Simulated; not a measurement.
# A bilayer of two NbSeS sheets of the 1H type: two sheets slid over each other, part 2 of 4

Aim: map the energy of a bilayer of two NbSeS sheets of the 1H type (6 atoms in the cell) over two coordinates, and find its wells, ridges and stiffness.

DFT PBE+D3(BJ), scalar-relativistic, plane waves, PAW.

## 7. Point (4/6, 2/6) of the map's two axes

input.yaml

```yaml
crystal:
  lattice:
    - [3.3773691119, 0.0, 0.0]
    - [-1.688684556, 2.9248874489, 0.0]
    - [0.0, 0.0, 23.9854217908]
  atoms:
    - { symbol: Nb, position: [0.0, 0.0, 0.2599462327] }
    - { symbol: S, position: [0.3333333333, 0.6666666667, 0.3228090364] }
    - { symbol: Se, position: [0.3333333333, 0.6666666667, 0.1876139615] }
    - { symbol: Nb, position: [0.6666666667, 0.3333333333, 0.5460663166] }
    - { symbol: S, position: [1.0, 1.0, 0.6089291203] }
    - { symbol: Se, position: [1.0, 1.0, 0.4737340454] }
basis:
  ecutwfc: 420
kpoints:
  mp_grid: { grid: [12, 12, 1] }
hamiltonian:
  xc: pbe
  dispersion: d3bj
scf:
  occupations: { method: gaussian, width: 0.1 }
output:
  forces: true
  eigenvalues: true
efield:
  axis: 3
  dipole_correction: true
  ramp_width: 0.04
```

The run is started by

```sh
> dft run input.yaml --threads 4 --pin off --max-ram 12288MiB --backend cpu --events-out ev --progress --plain --runs-dir out
```

What it wrote (excerpt; [...] marks lines left out):

```text
[...]
SCF converged after 10 iterations
Free energy (F): -21854.774803 eV
[...]
E sigma→0 (E₀):  -21854.759921 eV
Entropy (-TS):   -0.029765 eV (-4.961 meV/atom)
Fermi energy:    2.524446 eV
Dipole field:    D = -0.009733 V/Å  (p = -0.012745 e·Å, saw-weighted, corrected)
Work function:   Φ+ = 5.8358 eV   Φ− = 5.6023 eV
Levels:          The Fermi level and band energies are counted from a zero that moves with the ramp; work functions are not
[...]
--- Forces (eV/Å), atoms counted from 1 ---
  atom   1  Nb     0.00000000    -0.00000000     0.04607137
  atom   2  S      0.00000000    -0.00000000     0.10150294
  atom   3  Se     0.00000000    -0.00000000     0.00553740
  atom   4  Nb    -0.00000000    -0.00000000    -0.07122022
  atom   5  S      0.00000000    -0.00000000     0.01597016
  atom   6  Se     0.00000000     0.00000000    -0.09789052
[...]
--- Band table (eV; the first three rows and the last of 19) ---
[...]
```

It took 4.7 s on 4 threads of Arm Neoverse V1, shared host; peak memory 0.59 GiB.

This gives work function 5.84 eV (top face), 5.60 eV (bottom face); dipole along +c -0.013 e·Å per cell.

## 8. The run at (0/6, 3/6) of the map's two axes

Changes to input.yaml since step 7:

```diff
@@ -9,5 +9,5 @@
     - { symbol: Se, position: [0.3333333333, 0.6666666667, 0.1876139615] }
-    - { symbol: Nb, position: [0.6666666667, 0.3333333333, 0.5460663166] }
-    - { symbol: S, position: [1.0, 1.0, 0.6089291203] }
-    - { symbol: Se, position: [1.0, 1.0, 0.4737340454] }
+    - { symbol: Nb, position: [0.0, 0.5, 0.5460663166] }
+    - { symbol: S, position: [0.3333333333, 1.1666666667, 0.6089291203] }
+    - { symbol: Se, position: [0.3333333333, 1.1666666667, 0.4737340454] }
 basis:
@@ -24,2 +24,6 @@
   eigenvalues: true
+  write_density: true
+  write_potential: true
+  elf: true
+  volumetric_format: npy
 efield:
```

The run is started by

```sh
> dft run input.yaml --threads 4 --pin off --max-ram 12288MiB --backend cpu --events-out ev --progress --plain --runs-dir out
```

What it wrote:

```text
[... 40 lines left out ...]
SCF 1 converged in 11 iterations: F = -21854.773664 eV  dr2 = 2.50e-8
WARN: The input density's exchange-correlation potential varies sharply where the density is thin. Do not read a vacuum level from v_tot or v_xc, or from such a field of the output density. On a cell that repeats whose density bears no net charge and no dipole along the vacuum's axis use v_es (v_loc + v_h of the components); under efield.dipole_correction with no amplitude use v_es + v_field, which holds any external_charges[].barrier, or the levels of the report's work_function block, which leave it out; under a non-zero efield.amplitude the vacuum is tilted and has no level; on a cell that repeats and bears such a dipole with no correction it is tilted too, and efield.dipole_correction with no amplitude gives each side of its ramp a level where efield: is served; in a cell that repeats whose density bears a net charge (total_charge, or a fill off its count) it is curved and has none; of a slab under crystal.periodic whose density bears no net charge use v_es, which has a level on each side, short of where the two are joined; of another it falls or rises all the way out and has none; of a slab beside external_charges read slab_vacuum_level instead, which it has where they leave it neutral. The grid or the basis barely resolves most such structure, and the values can differ between equally converged runs; as a rule a tighter scf.convergence.dr2_threshold does not remove it. Where the density itself ripples (under the LDA too) a higher basis.ecutwfc lessens it. The files hold the spikes' plane waves up to the density's cutoff. Files: v_tot and the like, and their columns of v_z.tsv (output.write_potential); v_xc and the like, and their columns of v_comp_z.tsv (output.write_potential_components); where files of the output density stand in their place, no point of their own thin density is over the threshold below, and this is of outcome.potential() and, of a run that writes arrays (npy), the arrays of these names. Measured: with its Gaussian average of σ = 0.25 Å subtracted twice, the exchange-correlation potential is over 0.1 eV at 4 of the grid points where the equally averaged density (valence and model cores) is under 1e-3 e/Å³, and 0.102 eV at the most among them, at an averaged density of 7.2e-8 e/Å³. See output.write_potential in the manual, Limitations
SCF converged after 11 iterations
Free energy (F): -21854.773664 eV
Harris-Foulkes:  -21854.773664 eV  (|F-HF|=1.33e-8)
Internal energy: -21854.744040 eV  (E = F + TS)
E sigma→0 (E₀):  -21854.758852 eV
Entropy (-TS):   -0.029624 eV (-4.937 meV/atom)
Fermi energy:    2.525709 eV
Dipole field:    D = -0.009888 V/Å  (p = -0.012948 e·Å, saw-weighted, corrected)
Work function:   Φ+ = 5.8379 eV   Φ− = 5.6007 eV
Levels:          The Fermi level and band energies are counted from a zero that moves with the ramp; work functions are not
--- Per-component energies (eV) ---
  E_band       = -1521.404996
  E_kinetic    = 1239.952304
  E_local      = -48401.773954  (includes V_loc(G=0)·N_el)
  E_nonlocal   = -897.222775
  E_hartree    = 23560.901307
  E_xc         = -754.670307
  E_vxc        = -798.355933  (∫ρ·V_xc dr)
  E_paw        = -11169.030492  (= ΣΔE_a)
  E_vpaw       = 214.477103  (= ΣTr[D̂ρ^β])
  E_aug_tail   = -0.001166  (compensation charges beyond the density's cutoff)
  E_efield     = 0.000064  (sawtooth field / dipole correction)
  E_vefield    = -0.291328  (∫n·V_field dr)
  E_ewald      = 14569.258207
  E_disp       = -2.157229  (pairwise vdW)
  E_smearing   = -0.029624  (= −TS)
  E_closure    = 0.000000  (closes the sum)
  Σ components = -21854.773664   (vs F -21854.773664, Δ=0.00e0)
--- Forces (eV/Å), atoms counted from 1 ---
  atom   1  Nb     0.00601115     0.00347054     0.05518193
  atom   2  S     -0.00779758    -0.00450194     0.09319688
  atom   3  Se     0.00043792     0.00025284     0.00099212
  atom   4  Nb     0.00301054     0.00173814    -0.07194688
  atom   5  S     -0.00061156    -0.00035308     0.01528411
  atom   6  Se    -0.00104970    -0.00060604    -0.09269924
  max |Σ_I F_I| component: 8.92e-6 eV/Å
--- Band table (eV; the first three rows and the last of 43) ---
  k-point 0: bands = ["-52.4240", "-52.4179", "-44.4757", "-44.4757", "-44.4609", "-44.4609", "-44.4420", "-44.4420", "-44.4285", "-44.4248", "-44.4247", "-44.4104", "-28.5335", "-28.5263", "-28.3741", "-28.3739", "-28.3692", "-28.3687", "-11.1447", "-11.0969", "-10.0163", "-9.9404", "-2.6493", "-2.3757", "0.2012", "0.2018", "0.2091", "0.2097", "0.6962", "1.3237", "1.6815", "1.6849", "1.6907", "1.6941", "3.1916", "3.5202", "5.5216", "5.5367", "5.5496", "5.5600", "5.7237", "5.7391"]
  k-point 1: bands = ["-52.4220", "-52.4159", "-44.4757", "-44.4755", "-44.4609", "-44.4607", "-44.4421", "-44.4420", "-44.4284", "-44.4248", "-44.4247", "-44.4102", "-28.5286", "-28.5214", "-28.3967", "-28.3918", "-28.3790", "-28.3738", "-11.0590", "-11.0116", "-9.9825", "-9.9091", "-2.5434", "-2.2707", "-0.0723", "-0.0381", "0.2517", "0.2598", "0.6019", "1.0332", "1.5691", "1.5744", "1.6515", "1.7780", "3.1402", "3.3884", "5.3666", "5.3901", "5.5411", "5.5953", "5.6441", "5.6496"]
  k-point 2: bands = ["-52.4166", "-52.4105", "-44.4756", "-44.4749", "-44.4609", "-44.4602", "-44.4422", "-44.4421", "-44.4281", "-44.4250", "-44.4248", "-44.4100", "-28.5153", "-28.5082", "-28.4583", "-28.4533", "-28.3927", "-28.3876", "-10.8163", "-10.7705", "-9.8871", "-9.8208", "-2.2647", "-1.9989", "-0.6159", "-0.5732", "0.1915", "0.3297", "0.3408", "0.4337", "1.3678", "1.3758", "1.5084", "1.7289", "2.9035", "2.9874", "4.9819", "5.1424", "5.4336", "5.4361", "5.5299", "5.6321"]
  k-point 42: bands = ["-52.3942", "-52.3881", "-44.4754", "-44.4726", "-44.4607", "-44.4578", "-44.4427", "-44.4424", "-44.4270", "-44.4254", "-44.4251", "-44.4088", "-28.7036", "-28.6985", "-28.4601", "-28.4529", "-28.4488", "-28.4440", "-9.6447", "-9.6033", "-9.4245", "-9.3859", "-2.6590", "-2.5957", "-1.7313", "-1.6422", "-1.1145", "-0.9273", "-0.2008", "-0.1830", "0.8756", "1.2100", "1.7412", "1.7798", "2.3178", "2.4114", "5.3294", "5.3390", "5.6696", "5.7201", "6.3663", "6.6461"]
```

Run time: 15 s. Hardware: 4 threads of Arm Neoverse V1, shared host; peak memory 0.73 GiB.

Read from this run: work function 5.84 eV (top face), 5.60 eV (bottom face); dipole along +c -0.013 e·Å per cell.

Plane-averaged electrostatic potential energy of an electron across the slab, counted from the Fermi level:

z (Å), V (eV) and a bar:
```
     0.00       5.60 ##############################
     0.30       5.60 ##############################
     0.89       5.60 ##############################
     1.18       5.60 ##############################
     1.78       5.59 ##############################
     2.07       5.57 ##############################
     2.37       5.52 ##############################
     2.96       5.10 #############################
     3.26       4.36 ############################
     3.85      -1.20 #####################
     4.15      -3.11 ##################
     4.44      -3.78 #################
     5.03      -4.42 #################
     5.33      -4.52 ################
     5.92     -14.05 ####
     6.22     -16.99 
     6.81      -9.29 ##########
     7.11      -6.32 ##############
     7.40      -6.79 #############
     8.00      -5.26 ###############
     8.29      -1.77 ####################
     8.88       4.54 ############################
     9.18       5.23 #############################
     9.48       5.38 #############################
    10.07       4.58 ############################
    10.36       2.96 ##########################
    10.96      -2.91 ###################
    11.25      -3.71 #################
    11.55      -4.09 #################
    12.14      -4.42 #################
    12.44      -7.12 #############
    13.03     -16.85 
    13.33     -15.44 ##
    13.62     -10.24 #########
    14.21      -6.70 ##############
    14.51      -6.65 ##############
    15.10      -2.54 ###################
    15.40       2.05 #########################
    15.99       5.28 #############################
    16.29       5.62 ##############################
    16.58       5.76 ##############################
    17.17       5.83 ##############################
    17.47       5.83 ##############################
    18.06       5.84 ##############################
    18.36       5.84 ##############################
    18.66       5.84 ##############################
    19.25       5.84 ##############################
    19.54       5.84 ##############################
    20.14       5.84 ##############################
    20.43       5.84 ##############################
```

The maps below are laid out on this run's own conventional cell (a, b, c = 5.850, 3.377, 23.985 Å).

Density in a lattice plane of the grid's cell (edges 5.85 and 23.99 Å, at 0.000 of the third edge), which holds Nb and S and Se.

Values in e/Å³, 12 rows by 6 columns:
```
0.00 0.00 0.00 0.00 0.00 0.00
0.00 0.00 0.00 0.00 0.00 0.00
0.00 0.00 0.00 0.00 0.00 0.00
0.04 0.12 0.04 0.01 0.01 0.01
0.39 1.09 0.56 0.93 0.19 0.08
0.39 2.49 0.52 0.35 0.17 0.09
0.05 0.17 0.05 0.01 0.02 0.01
0.08 0.10 0.04 0.44 0.57 0.50
5.00 0.54 0.11 0.18 0.21 0.58
0.06 0.08 0.04 0.36 5.86 0.38
0.00 0.00 0.00 0.00 0.01 0.00
0.00 0.00 0.00 0.00 0.00 0.00
```
Columns run along the first of these edges and rows up along the second, over one cell in 6 and 12 even steps from the bottom left corner. Atoms in the plane (fractional): Nb at (0.00, 0.26), S at (0.67, 0.32), Se at (0.67, 0.19), Nb at (0.50, 0.55), S at (0.17, 0.61), Se at (0.17, 0.47).

ELF in the same plane.

Ten even steps from '0' (0.00) to '9' (0.93):
```
000000
000000
000000
000000
000000
030000
797000
808110
322133
767111
788000
020000
000898
311767
333322
120728
000797
000151
000000
000000
```
Columns run along the first of these edges and rows up along the second, over one cell in 6 and 20 even steps from the bottom left corner. Atoms in the plane (fractional): Nb at (0.00, 0.26), S at (0.67, 0.32), Se at (0.67, 0.19), Nb at (0.50, 0.55), S at (0.17, 0.61), Se at (0.17, 0.47).

Both are smooth fields of the valence electrons: close to the nuclei they are not physical.

Maxima of ELF outside the ion cores: 0.94 beside S, off the lines to its neighbours, 0.9 Å from S; 0.89 beside Se, off the lines to its neighbours, 0.9 Å from Se; 0.87 on the S–Nb line, 0.8 Å from S.

## 9. A run with other settings

Changes to input.yaml since step 8:

```diff
@@ -21,2 +21,3 @@
   occupations: { method: gaussian, width: 0.1 }
+  max_iter: 100
 output:
@@ -24,6 +25,2 @@
   eigenvalues: true
-  write_density: true
-  write_potential: true
-  elf: true
-  volumetric_format: npy
 efield:
@@ -32 +29,2 @@
   ramp_width: 0.04
+total_charge: 10
```

The run is started by

```sh
> dft run input.yaml --threads 4 --pin off --max-ram 12288MiB --backend cpu --events-out ev --progress --plain --runs-dir out
```

What it wrote:

```text
Error: efield: with total_charge ≠ 0 without external_charges — the saw-weighted dipole of a charged cell depends on the ramp position (the isolated-slab reference a dipole correction restores does not exist for a charged slab), so the field energy is ill-defined under the jellium convention; neutralise the cell or drop the efield: block, which crystal.periodic lets a charged slab do
```

Wall time 0.02 s (4 threads of Arm Neoverse V1, shared host); peak memory 0.031 GiB.

## 10. Diagnosis

The run ended at the input check. It says: «efield: with total_charge ≠ 0 without external_charges — the saw-weighted dipole of a charged cell depends on the ramp position (the isolated-slab reference a dipole correction restores does not exist for a charged slab) ...»

The suspect setting: total_charge is 10. With this charge the calculation describes a differently charged system.

Remedy: delete total_charge (the default then holds).

## 11. Grid point (1/6, 2/6) of the map's two axes

input.yaml

```yaml
crystal:
  lattice:
    - [3.3773691119, 0.0, 0.0]
    - [-1.688684556, 2.9248874489, 0.0]
    - [0.0, 0.0, 23.9854217908]
  atoms:
    - { symbol: Nb, position: [0.0, 0.0, 0.2599462327] }
    - { symbol: S, position: [0.3333333333, 0.6666666667, 0.3228090364] }
    - { symbol: Se, position: [0.3333333333, 0.6666666667, 0.1876139615] }
    - { symbol: Nb, position: [0.1666666667, 0.3333333333, 0.5460663166] }
    - { symbol: S, position: [0.5, 1.0, 0.6089291203] }
    - { symbol: Se, position: [0.5, 1.0, 0.4737340454] }
basis:
  ecutwfc: 420
kpoints:
  mp_grid: { grid: [12, 12, 1] }
hamiltonian:
  xc: pbe
  dispersion: d3bj
scf:
  occupations: { method: gaussian, width: 0.1 }
output:
  forces: true
  eigenvalues: true
efield:
  axis: 3
  dipole_correction: true
  ramp_width: 0.04
```

The run is started by

```sh
> dft run input.yaml --threads 4 --pin off --max-ram 12288MiB --backend cpu --events-out ev --progress --plain --runs-dir out
```

What it wrote (excerpt; [...] marks lines left out):

```text
[...]
SCF converged after 11 iterations
Free energy (F): -21854.767267 eV
[...]
E sigma→0 (E₀):  -21854.752509 eV
Entropy (-TS):   -0.029517 eV (-4.919 meV/atom)
Fermi energy:    2.528527 eV
Dipole field:    D = -0.009670 V/Å  (p = -0.012662 e·Å, saw-weighted, corrected)
Work function:   Φ+ = 5.8361 eV   Φ− = 5.6042 eV
Levels:          The Fermi level and band energies are counted from a zero that moves with the ramp; work functions are not
[...]
--- Forces (eV/Å), atoms counted from 1 ---
  atom   1  Nb    -0.00000000     0.00542455     0.06968005
  atom   2  S      0.00000000    -0.02339880     0.06540479
  atom   3  Se    -0.00000000     0.00050640    -0.00691829
  atom   4  Nb    -0.00000000     0.00872478    -0.08230446
  atom   5  S      0.00000000    -0.00061648     0.02061677
  atom   6  Se    -0.00000000     0.00935840    -0.06651251
[...]
--- Band table (eV; the first three rows and the last of 43) ---
[...]
```

It took 10 s on 4 threads of Arm Neoverse V1, shared host; peak memory 0.71 GiB.

This gives work function 5.84 eV (top face), 5.60 eV (bottom face); dipole along +c -0.013 e·Å per cell.

(Continued in part 3 of 4.)
